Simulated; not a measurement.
# HfF2: candidate structures, part 2 of 4

Aim: relax 2 candidate structures of HfF2 by the same steps and rank them by energy.

DFT PBE, scalar-relativistic, plane waves, PAW. The steps go on from the part before.

**3. A loose first relaxation (candidate A)**

Contents of input.yaml:

```yaml
crystal:
  lattice:
    - [3.6706167747, 0.0, 0.0]
    - [0.0, 3.6706167747, 0.0]
    - [0.0, 0.0, 5.6006329595]
  atoms:
    - { symbol: Hf, position: [0.0, 0.5, 0.7] }
    - { symbol: Hf, position: [0.5, 0.0, 0.3] }
    - { symbol: F, position: [0.0, 0.0, 0.0] }
    - { symbol: F, position: [0.5, 0.5, 0.0] }
    - { symbol: F, position: [0.0, 0.5, 0.27] }
    - { symbol: F, position: [0.5, 0.0, 0.73] }
basis:
  ecutwfc: 420
kpoints:
  mp_grid: { grid: [6, 6, 4] }
hamiltonian:
  xc: pbe
scf:
  occupations: { method: gaussian, width: 0.1 }
  lower_state_search: "off"
output:
  forces: true
  stress: true
  eigenvalues: true
relax:
  adjacent_minimum: "off"
  f_tol: 0.04
  max_steps: 70
  cell: { stress_tol: 0.4 }
```

Launch:

```
$ dft run input.yaml --threads 1 --pin off --max-ram 2560MiB --backend cpu --events-out ev --progress --plain --runs-dir out
```

The program printed:

```text
Warning: RAYON_NUM_THREADS=1 ignored (pool sized by the plan → 1); use --threads N
Engine: dft, aarch64-unknown-linux-gnu
Pseudopotentials: kind: paw
Pseudopotential: Hf, paw, valence charge 26, recommended cutoff 420 eV (normal), Hf.paw
Pseudopotential: F, paw, valence charge 7, recommended cutoff 420 eV (normal), F.paw
Functional definition: PBE
  parameter kappa = 0.804
  parameter beta = 0.06672455060314922
  exchange = pbe_x(kappa = kappa, mu = beta*pi^2/3)
  correlation = pbe_c(beta = beta)
Crystal: 6 atoms, lattice volume = 75.460 Å³
Basis set: ecut = 420 eV, 1483 PW (Γ), exchange–correlation on 50×50×80 points (8 copies of the dense FFT grid, shifted against one another)
Bands: 48, of which v1, the nominal top of the filled ones, is band 40 counted from 1 (39 counted from 0)
Symmetry: 16 space group operations
Space group: P4/nmm (ITA 129), of the structure as read, at distance tolerance 4.2e-5 Å
k-points: 30 of 144
Non-local potential: Hf, projectors of the file, l = 0: 3, l = 1: 2, l = 2: 2, l = 3: 3
Non-local potential: F, projectors of the file, l = 0: 2, l = 1: 2, l = 2: 1
PAW form: soft (Blöchl's): semilocal exchange-correlation on the pseudo side does not see the compensation charge
PAW one-centre angular grid: Hf, 590 points (default); XC on 64 Gauss nodes
PAW one-centre angular grid: F, 110 points (default); XC on 64 Gauss nodes
Initial density: superposition of atomic densities (neutral atoms: chi_scale 0, normalization atom), corrected by the library's trained network
Initial wavefunctions: pseudopotential atomic-orbital guess
Functional: x = pbe(κ = 0.804, μ = 0.2195149727645171), c = pbe(β = 0.06672455060314922)
SCF iter   1: F=—  HF=-34678.215560 eV  |F-HF|=—  |Δ(HF+E_count)|=         —  Δρ=8.37e-3  dr2=6.13e-2  ethr=1.77e-3  ⟨swp⟩=4.8  Hψ=4222  notcnv=0
preconditioner: auto → Resta (q_TF=auto, 2.755 Å⁻¹)  ε∞=5.7  [insulator: Δε(μ)=0.564 eV  Ē_g=17.252 eV  σ=0.100 eV  W_gap=1.00  n_scr=28 (ndim 8)  ℏωp=37.3 eV  f_vac=0.003  D(μ)=0.00/eV (n_scr^D=0)  ε∞_Penn≈5.7]
SCF iter   2: F=—  HF=-34678.209585 eV  |F-HF|=—  |Δ(HF+E_count)|=   5.98e-3  Δρ=4.85e-3  dr2=2.22e-2  ethr=7.66e-5  ⟨swp⟩=1.1  Hψ=1683  notcnv=0
SCF iter   3: F=—  HF=-34678.206407 eV  |F-HF|=—  |Δ(HF+E_count)|=   3.18e-3  Δρ=1.08e-3  dr2=8.57e-4  ethr=2.78e-5  ⟨swp⟩=2.9  Hψ=2365  notcnv=0
SCF iter   4: F=—  HF=-34678.206092 eV  |F-HF|=—  |Δ(HF+E_count)|=   3.15e-4  Δρ=4.26e-4  dr2=1.23e-4  ethr=1.07e-6  ⟨swp⟩=2.0  Hψ=2560  notcnv=0
SCF iter   5: F=—  HF=-34678.206014 eV  |F-HF|=—  |Δ(HF+E_count)|=   7.82e-5  Δρ=1.62e-4  dr2=1.79e-5  ethr=1.54e-7  ⟨swp⟩=2.0  Hψ=2560  notcnv=0
SCF iter   6: F=—  HF=-34678.206039 eV  |F-HF|=—  |Δ(HF+E_count)|=   2.52e-5  Δρ=4.37e-5  dr2=1.55e-6  ethr=2.23e-8  ⟨swp⟩=2.0  Hψ=2403  notcnv=0  defer=4
SCF iter   7: F=—  HF=-34678.206039 eV  |F-HF|=—  |Δ(HF+E_count)|=   2.42e-7  Δρ=1.34e-5  dr2=1.38e-7  ethr=1.93e-9  ⟨swp⟩=2.0  Hψ=2560  notcnv=0  defer=4
SCF iter   8: F=-34678.206039 eV  HF=-34678.206039 eV  |F-HF|=5.46e-9  |Δ(HF+E_count)|=   1.59e-8  Δρ=5.19e-6  dr2=1.33e-8  ethr=1.25e-10  ⟨swp⟩=7.7  Hψ=5769  notcnv=0
SCF 1 converged in 8 iterations: F = -34678.206039 eV  dr2 = 1.33e-8
relax step   1: F+E_penalty+E_count = -34678.20603923 eV  Δ(F+E_penalty+E_count) = +0.000e0 eV  max|allowed force component| = 1.061e0 eV/Å  Δτ_max = 0.0000 Å  P = -9.793 GPa  Ω = 75.460 Å³  (8 SCF iters, dr2 threshold 1.00e-7 eV, accepted)
Crystal: 6 atoms, lattice volume = 67.106 Å³
Basis set: ecut = 420 eV, 1295 PW (Γ), exchange–correlation on 50×50×80 points (8 copies of the dense FFT grid, shifted against one another)
Initial density: handed on by an earlier stage of this run
Initial wavefunctions: those handed on with the density
iter 1 solved again at ethr=1.57e-3 eV; its pass at ethr=3.10e-3 eV (dr2=1.26e0 eV) is discarded
SCF iter   1: F=—  HF=-34678.886808 eV  |F-HF|=—  |Δ(HF+E_count)|=         —  Δρ=4.08e-2  dr2=1.26e0  ethr=1.57e-3  ⟨swp⟩=1.0  Hψ=6015  notcnv=0
preconditioner: auto → Kerker (q_TF=auto, 2.809 Å⁻¹)  [metal: Δε(μ)=0.104 eV  Ē_g=17.719 eV  σ=0.100 eV  W_gap=0.44  n_scr=28 (ndim 8)  ℏωp=39.5 eV  f_vac=0.003  D(μ)=0.29/eV (n_scr^D=0)]
SCF iter   2: F=—  HF=-34678.634466 eV  |F-HF|=—  |Δ(HF+E_count)|=   2.52e-1  Δρ=1.88e-2  dr2=3.47e-1  ethr=1.57e-3  ⟨swp⟩=2.3  Hψ=2111  notcnv=0
preconditioner: auto → Resta (q_TF=auto, 2.809 Å⁻¹)  ε∞=5.9  [insulator: Δε(μ)=0.242 eV  Ē_g=17.777 eV  σ=0.100 eV  W_gap=0.89  n_scr=28 (ndim 8)  ℏωp=39.5 eV  f_vac=0.003  D(μ)=0.08/eV (n_scr^D=0)  ε∞_Penn≈5.9]
SCF iter   3: F=—  HF=-34678.533555 eV  |F-HF|=—  |Δ(HF+E_count)|=   1.01e-1  Δρ=7.19e-3  dr2=9.24e-2  ethr=4.34e-4  ⟨swp⟩=2.4  Hψ=2607  notcnv=0  defer=103
SCF iter   4: F=—  HF=-34678.508058 eV  |F-HF|=—  |Δ(HF+E_count)|=   2.55e-2  Δρ=3.74e-3  dr2=1.56e-2  ethr=1.16e-4  ⟨swp⟩=2.0  Hψ=2665  notcnv=0  defer=103
SCF iter   5: F=—  HF=-34678.500244 eV  |F-HF|=—  |Δ(HF+E_count)|=   7.81e-3  Δρ=1.88e-3  dr2=3.42e-3  ethr=1.95e-5  ⟨swp⟩=2.0  Hψ=2442  notcnv=0  defer=101
SCF iter   6: F=—  HF=-34678.499257 eV  |F-HF|=—  |Δ(HF+E_count)|=   9.86e-4  Δρ=4.56e-4  dr2=2.13e-4  ethr=4.27e-6  ⟨swp⟩=3.0  Hψ=2554  notcnv=0  defer=101
SCF iter   7: F=—  HF=-34678.499295 eV  |F-HF|=—  |Δ(HF+E_count)|=   3.76e-5  Δρ=1.85e-4  dr2=2.08e-5  ethr=2.66e-7  ⟨swp⟩=2.0  Hψ=2247  notcnv=0  defer=101
SCF iter   8: F=—  HF=-34678.499287 eV  |F-HF|=—  |Δ(HF+E_count)|=   7.53e-6  Δρ=9.49e-5  dr2=4.07e-6  ethr=2.60e-8  ⟨swp⟩=2.0  Hψ=2539  notcnv=0  defer=101
SCF iter   9: F=—  HF=-34678.499287 eV  |F-HF|=—  |Δ(HF+E_count)|=   5.16e-7  Δρ=1.53e-5  dr2=1.33e-7  ethr=7.50e-10  ⟨swp⟩=8.3  Hψ=7104  notcnv=0
SCF iter  10: F=-34678.499287 eV  HF=-34678.499287 eV  |F-HF|=1.62e-8  |Δ(HF+E_count)|=   1.01e-7  Δρ=6.66e-6  dr2=1.70e-8  ethr=1.67e-10  ⟨swp⟩=4.1  Hψ=5191  notcnv=0
SCF 2 converged in 10 iterations: F = -34678.499287 eV  dr2 = 1.70e-8
relax step   2: F+E_penalty+E_count = -34678.49928663 eV  Δ(F+E_penalty+E_count) = -2.932e-1 eV  max|allowed force component| = 4.198e-1 eV/Å  Δτ_max = 0.1263 Å  P = +7.717 GPa  Ω = 67.106 Å³  energy of the carried Pulay correction = +3.606e-2 eV  (10 SCF iters, dr2 threshold 6.00e-7 eV, accepted)
Crystal: 6 atoms, lattice volume = 70.456 Å³
Basis set: ecut = 420 eV, 1367 PW (Γ), exchange–correlation on 50×50×80 points (8 copies of the dense FFT grid, shifted against one another)
iter 1 solved again at ethr=3.22e-4 eV; its pass at ethr=3.10e-3 eV (dr2=2.57e-1 eV) is discarded
SCF iter   1: F=—  HF=-34678.654467 eV  |F-HF|=—  |Δ(HF+E_count)|=         —  Δρ=1.56e-2  dr2=2.58e-1  ethr=3.22e-4  ⟨swp⟩=1.0  Hψ=5897  notcnv=0
preconditioner: auto → Resta (q_TF=auto, 2.787 Å⁻¹)  ε∞=5.7  [insulator: Δε(μ)=0.295 eV  Ē_g=17.736 eV  σ=0.100 eV  W_gap=0.95  n_scr=28 (ndim 8)  ℏωp=38.6 eV  f_vac=0.003  D(μ)=0.04/eV (n_scr^D=0)  ε∞_Penn≈5.7]
SCF iter   2: F=—  HF=-34678.599766 eV  |F-HF|=—  |Δ(HF+E_count)|=   5.47e-2  Δρ=7.53e-3  dr2=7.78e-2  ethr=3.22e-4  ⟨swp⟩=2.1  Hψ=1701  notcnv=0
SCF iter   3: F=—  HF=-34678.574518 eV  |F-HF|=—  |Δ(HF+E_count)|=   2.52e-2  Δρ=1.89e-3  dr2=6.81e-3  ethr=9.72e-5  ⟨swp⟩=2.0  Hψ=1889  notcnv=0  defer=88
SCF iter   4: F=—  HF=-34678.572666 eV  |F-HF|=—  |Δ(HF+E_count)|=   1.85e-3  Δρ=1.20e-3  dr2=1.01e-3  ethr=8.51e-6  ⟨swp⟩=2.0  Hψ=2552  notcnv=0  defer=88
SCF iter   5: F=—  HF=-34678.571713 eV  |F-HF|=—  |Δ(HF+E_count)|=   9.53e-4  Δρ=5.10e-4  dr2=1.44e-4  ethr=1.27e-6  ⟨swp⟩=2.0  Hψ=2552  notcnv=0  defer=88
SCF iter   6: F=—  HF=-34678.571848 eV  |F-HF|=—  |Δ(HF+E_count)|=   1.34e-4  Δρ=1.55e-4  dr2=1.51e-5  ethr=1.80e-7  ⟨swp⟩=2.6  Hψ=2436  notcnv=0  defer=88
SCF iter   7: F=—  HF=-34678.571847 eV  |F-HF|=—  |Δ(HF+E_count)|=   3.65e-7  Δρ=3.61e-5  dr2=1.13e-6  ethr=1.88e-8  ⟨swp⟩=2.7  Hψ=2292  notcnv=0  defer=88
SCF iter   8: F=-34678.571848 eV  HF=-34678.571848 eV  |F-HF|=9.76e-8  |Δ(HF+E_count)|=   2.75e-7  Δρ=1.59e-5  dr2=1.31e-7  ethr=7.50e-10  ⟨swp⟩=8.2  Hψ=6188  notcnv=0
SCF 3 converged in 8 iterations: F = -34678.571848 eV  dr2 = 1.31e-7
relax step   3: F+E_penalty+E_count = -34678.57184758 eV  Δ(F+E_penalty+E_count) = -7.256e-2 eV  max|allowed force component| = 4.789e-1 eV/Å  Δτ_max = 0.0380 Å  P = -0.469 GPa  Ω = 70.456 Å³  energy of the carried Pulay correction = +2.110e-2 eV  (8 SCF iters, dr2 threshold 6.00e-7 eV, accepted)
[... 12 lines left out ...]
relax step   4: F+E_penalty+E_count = -34678.58016351 eV  Δ(F+E_penalty+E_count) = -8.316e-3 eV  max|allowed force component| = 2.465e-1 eV/Å  Δτ_max = 0.0300 Å  P = -1.598 GPa  Ω = 71.083 Å³  energy of the carried Pulay correction = +1.838e-2 eV  (7 SCF iters, dr2 threshold 6.00e-7 eV, accepted)
[... 10 lines left out ...]
relax step   5: F+E_penalty+E_count = -34678.59473320 eV  Δ(F+E_penalty+E_count) = -1.457e-2 eV  max|allowed force component| = 5.563e-2 eV/Å  Δτ_max = 0.0144 Å  P = -0.245 GPa  Ω = 70.644 Å³  energy of the carried Pulay correction = +2.028e-2 eV  (6 SCF iters, dr2 threshold 6.00e-7 eV, accepted)
[... 11 lines left out ...]
relax step   6: F+E_penalty+E_count = -34678.59911171 eV  Δ(F+E_penalty+E_count) = -4.379e-3 eV  max|allowed force component| = 5.832e-2 eV/Å  Δτ_max = 0.0041 Å  P = +0.379 GPa  Ω = 70.585 Å³  energy of the carried Pulay correction = +2.054e-2 eV  (6 SCF iters, dr2 threshold 6.00e-7 eV, accepted)
[... 11 lines left out ...]
relax step   7: F+E_penalty+E_count = -34678.59906175 eV  Δ(F+E_penalty+E_count) = +4.996e-5 eV  max|allowed force component| = 1.249e-2 eV/Å  Δτ_max = 0.0081 Å  P = +0.017 GPa  Ω = 70.791 Å³  energy of the carried Pulay correction = +1.965e-2 eV  (6 SCF iters, dr2 threshold 6.00e-7 eV, accepted)
[... 10 lines left out ...]
relax step   8: F+E_penalty+E_count = -34678.58565150 eV  Δ(F+E_penalty+E_count) = +1.341e-2 eV  max|allowed force component| = 1.360e-2 eV/Å  Δτ_max = 0.0000 Å  P = -0.394 GPa  Ω = 70.791 Å³  stress off target by 4.42e-1 GPa  SCF on the basis re-selected at this cell (its energy is not comparable with the rows above)  (6 SCF iters)
[... 12 lines left out ...]
relax step   9: F+E_penalty+E_count = -34678.58689272 eV  Δ(F+E_penalty+E_count) = -1.241e-3 eV  max|allowed force component| = 1.573e-3 eV/Å  Δτ_max = 0.0024 Å  P = +0.003 GPa  Ω = 70.577 Å³  energy of the carried Pulay correction = +9.480e-4 eV  (6 SCF iters, dr2 threshold 4.89e-7 eV, accepted)
iter 1 solved again at ethr=6.59e-8 eV; its pass at ethr=3.10e-3 eV (dr2=5.27e-5 eV) is discarded
SCF iter   1: F=—  HF=-34678.585796 eV  |F-HF|=—  |Δ(HF+E_count)|=         —  Δρ=4.31e-5  dr2=2.39e-7  ethr=6.59e-8  ⟨swp⟩=3.2  Hψ=8544  notcnv=0
preconditioner: auto → Resta (q_TF=auto, 2.786 Å⁻¹)  ε∞=5.7  [insulator: Δε(μ)=0.539 eV  Ē_g=17.680 eV  σ=0.100 eV  W_gap=1.00  n_scr=28 (ndim 8)  ℏωp=38.5 eV  f_vac=0.004  D(μ)=0.00/eV (n_scr^D=0)  ε∞_Penn≈5.7]
SCF iter   2: F=—  HF=-34678.585872 eV  |F-HF|=—  |Δ(HF+E_count)|=   7.53e-5  Δρ=1.85e-5  dr2=5.85e-8  ethr=2.99e-10  ⟨swp⟩=2.5  Hψ=2782  notcnv=0
SCF iter   3: F=—  HF=-34678.585872 eV  |F-HF|=—  |Δ(HF+E_count)|=   3.04e-8  Δρ=5.87e-6  dr2=1.12e-8  ethr=7.32e-11  ⟨swp⟩=2.2  Hψ=2050  notcnv=0
iter 4 did not close the SCF: its close was put off for the readings that it lacked (scf_convergence_deferred on its scf_iter line)
SCF iter   4: F=-34678.585872 eV  HF=-34678.585872 eV  |F-HF|=1.80e-9  |Δ(HF+E_count)|=   4.92e-9  Δρ=1.19e-6  dr2=1.29e-9  ethr=1.40e-11  ⟨swp⟩=2.0  Hψ=2208  notcnv=0
iter 5 did not close the SCF: its close was put off for the readings that it lacked (scf_convergence_deferred on its scf_iter line)
SCF iter   5: F=-34678.585872 eV  HF=-34678.585872 eV  |F-HF|=1.31e-10  |Δ(HF+E_count)|=  5.09e-10  Δρ=7.51e-7  dr2=5.94e-10  ethr=1.61e-12  ⟨swp⟩=2.0  Hψ=2640  notcnv=0
SCF iter   6: F=-34678.585872 eV  HF=-34678.585872 eV  |F-HF|=2.91e-11  |Δ(HF+E_count)|=  5.82e-11  Δρ=2.98e-7  dr2=7.69e-11  ethr=1.00e-12  ⟨swp⟩=2.5  Hψ=5084  notcnv=0
SCF 10 converged in 6 iterations: F = -34678.585872 eV  dr2 = 7.69e-11
relax step  10: F+E_penalty+E_count = -34678.58587163 eV  Δ(F+E_penalty+E_count) = +1.021e-3 eV  max|allowed force component| = 1.746e-3 eV/Å  Δτ_max = 0.0000 Å  P = -0.016 GPa  Ω = 70.577 Å³  stress off target by 1.96e-2 GPa  SCF on the basis re-selected at this cell (its energy is not comparable with the rows above)  (6 SCF iters)
basis re-selected at this cell: Δ(F+E_penalty+E_count) = +1.021e-3 eV, ΔP = -0.019 GPa vs the last step (what re-selecting the basis moved, of the pressure what is left beyond the Pulay correction that the steps carried, after the strain that the cell walked since its last selection, with what the two solves' SCF thresholds leave and, on support functions, any second-order correction that the steps lacked; it is no measure of the basis error at this ecutwfc). This SCF's stress stands 1.96e-2 GPa from its target on what of the cell is left free (relax.cell.stress_tol is 4.00e-1 GPa) and its largest allowed force component is 1.75e-3 eV/Å (relax.f_tol is 4.00e-2 eV/Å): within both
SCF converged after 6 iterations
Free energy (F): -34678.585872 eV
Harris-Foulkes:  -34678.585872 eV  (|F-HF|=2.91e-11)
Internal energy: -34678.585870 eV  (E = F + TS)
E sigma→0 (E₀):  -34678.585871 eV
Entropy (-TS):   -0.000001 eV (-0.000 meV/atom)
Fermi energy:    17.175816 eV
--- Per-component energies (eV) ---
  E_band       = -49.193886
  E_kinetic    = 1664.326737
  E_local      = -11951.265740  (includes V_loc(G=0)·N_el)
  E_nonlocal   = -2196.624815
  E_hartree    = 5387.497248
  E_xc         = -915.500366
  E_vxc        = -936.979060  (∫ρ·V_xc dr)
  E_paw        = -14650.917375  (= ΣΔE_a)
  E_vpaw       = 2596.346541  (= ΣTr[D̂ρ^β])
  E_aug_tail   = 0.008180  (compensation charges beyond the density's cutoff)
  E_ewald      = -12016.109739
  E_smearing   = -0.000001  (= −TS)
  E_closure    = -0.000000  (closes the sum)
  Σ components = -34678.585872   (vs F -34678.585872, Δ=0.00e0)
--- Forces (eV/Å), atoms counted from 1 ---
  atom   1  Hf     0.00000000     0.00000000     0.00174631
  atom   2  Hf    -0.00000000    -0.00000000    -0.00174631
  atom   3  F      0.00000000     0.00000000     0.00000000
  atom   4  F     -0.00000000    -0.00000000     0.00000000
  atom   5  F     -0.00000000    -0.00000000    -0.00061607
  atom   6  F      0.00000000     0.00000000     0.00061607
  max |Σ_I F_I| component: 2.73e-17 eV/Å
--- Stress (GPa, compression-positive) ---
       -0.019640       0.000000       0.000000
        0.000000      -0.019640      -0.000000
        0.000000      -0.000000      -0.009790
  P = ⅓ Tr σ = -0.0164 GPa (-0.164 kbar)
--- Band table (eV; the first three rows and the last of 30) ---
  k-point 0: bands = ["-46.8751", "-46.8487", "-15.6772", "-15.4671", "-15.4671", "-15.4203", "-15.3219", "-15.3219", "-9.4144", "-8.6540", "-7.7242", "-7.6393", "3.1410", "3.1410", "3.1579", "3.1579", "3.1828", "3.1840", "3.2092", "3.2140", "3.2140", "3.2159", "3.2164", "3.2185", "3.2218", "3.2218", "8.5407", "8.7353", "8.7353", "9.4017", "9.8016", "9.8016", "10.0098", "10.2997", "10.2997", "10.7793", "11.6589", "11.6589", "14.5575", "14.9616", "18.0044", "18.3326", "18.4675", "18.4675", "18.6768", "19.2192", "19.7221", "20.4459"]
  k-point 1: bands = ["-46.8748", "-46.8491", "-15.6538", "-15.4640", "-15.4640", "-15.4592", "-15.3250", "-15.3250", "-9.2657", "-8.6673", "-7.8497", "-7.6391", "3.1424", "3.1424", "3.1573", "3.1573", "3.1835", "3.1929", "3.2021", "3.2100", "3.2149", "3.2149", "3.2156", "3.2211", "3.2211", "3.2337", "8.6386", "8.6386", "8.6518", "9.3584", "9.6583", "9.6583", "9.9303", "10.3424", "10.5967", "10.5967", "11.7056", "11.7056", "15.0451", "15.4087", "18.0606", "18.1138", "18.1138", "18.1653", "18.1732", "19.6329", "19.7732", "20.7263"]
  k-point 2: bands = ["-46.8744", "-46.8494", "-15.6149", "-15.5135", "-15.4608", "-15.4608", "-15.3282", "-15.3282", "-9.0590", "-8.7189", "-7.9949", "-7.6389", "3.1439", "3.1439", "3.1565", "3.1565", "3.1843", "3.1962", "3.2038", "3.2086", "3.2148", "3.2162", "3.2162", "3.2200", "3.2200", "3.2409", "8.5521", "8.5521", "8.7592", "9.5759", "9.5759", "9.6039", "9.6615", "9.8562", "10.8286", "10.8286", "11.7512", "11.7512", "15.6265", "16.0961", "17.4304", "17.7920", "17.8114", "17.8114", "18.1233", "19.5377", "20.6355", "20.9517"]
  k-point 29: bands = ["-46.8554", "-46.8554", "-15.5936", "-15.5936", "-15.5102", "-15.5102", "-15.4331", "-15.4331", "-8.6263", "-8.6263", "-8.0258", "-8.0258", "3.1581", "3.1581", "3.1670", "3.1670", "3.1884", "3.1884", "3.2020", "3.2020", "3.2139", "3.2139", "3.2178", "3.2178", "3.2250", "3.2250", "7.6966", "7.6966", "8.4927", "8.4927", "9.7367", "9.7367", "10.6113", "10.6113", "10.8755", "10.8755", "11.8756", "11.8756", "16.7903", "16.7903", "17.8050", "17.8050", "20.2212", "20.2212", "20.2742", "20.2742", "20.4270", "20.4270"]
--- Relaxed structure (8 steps of the walk, 8 accepted, 2 SCFs on fresh bases) ---
  F+E_penalty+E_count = -34678.58587163 eV   max|allowed force component| = 1.746e-3 eV/Å   (the final SCF, on the basis selected at the relaxed cell)
  cell:  # Å, volume = 70.5773 Å³
    - [3.6073917692806527, -1.6729172654193435e-34, 9.82843585207976e-34]
    - [-1.6729172654193435e-34, 3.6073917692806527, -4.809637138080613e-34]
    - [1.4996213666249083e-33, -7.338552056001842e-34, 5.423482976098071]
  atoms:
    - { symbol: Hf, position: [5.137608278993343e-34, 0.49999999999999994, 0.6890348775229446] }
    - { symbol: Hf, position: [0.49999999999999994, -2.2408565941417493e-35, 0.31096512247705527] }
    - { symbol: F, position: [-1.0832629957949138e-33, 5.629469004795128e-35, 6.017850887658517e-35] }
    - { symbol: F, position: [0.49999999999999994, 0.49999999999999994, -1.0691058840368783e-50] }
    - { symbol: F, position: [9.13829954850083e-34, 0.49999999999999994, 0.2910593605169782] }
    - { symbol: F, position: [0.49999999999999994, -9.291356609856059e-36, 0.7089406394830216] }
```

Wall time 2 min (1 thread of Arm Neoverse N1, shared host); peak memory 0.39 GiB.

Step by step:

```
step  E - E(step 1) (eV/cell)  largest force component (eV/Å)  pressure (GPa)  volume (Å³)
   1                   0.0000                          1.0607           -9.79        75.46
   2                  -0.2932                          0.4198            7.72        67.11
   3                  -0.3658                          0.4789           -0.47        70.46
   4                  -0.3741                          0.2465           -1.60        71.08
   5                  -0.3887                          0.0556           -0.25        70.64
   6                  -0.3931                          0.0583            0.38        70.59
   7                  -0.3930                          0.0125            0.02        70.79
   8                  -0.3796                          0.0136           -0.39        70.79
   9                  -0.3809                          0.0016            0.00        70.58
  10                  -0.3798                          0.0017           -0.02        70.58
```

Step 1 is the start. Steps 8, 10 each repeat the geometry before them on a plane-wave basis chosen anew, so the energy can jump there without any move.

|  | before | after | change |
| --- | --- | --- | --- |
| a (Å) | 3.671 | 3.607 | -1.7 % |
| b (Å) | 3.671 | 3.607 | -1.7 % |
| c (Å) | 5.601 | 5.423 | -3.2 % |
| volume (Å³/atom) | 12.58 | 11.76 | -6.5 % |
| shortest distance (Å) | 2.378 | 2.158 | -9.2 % |
| space group (0.01 Å) | P4/nmm | P4/nmm | same |

Forces and stress were held to the start's 16 operations: a distortion of lower symmetry was not tested.

(Continued in part 3 of 4.)
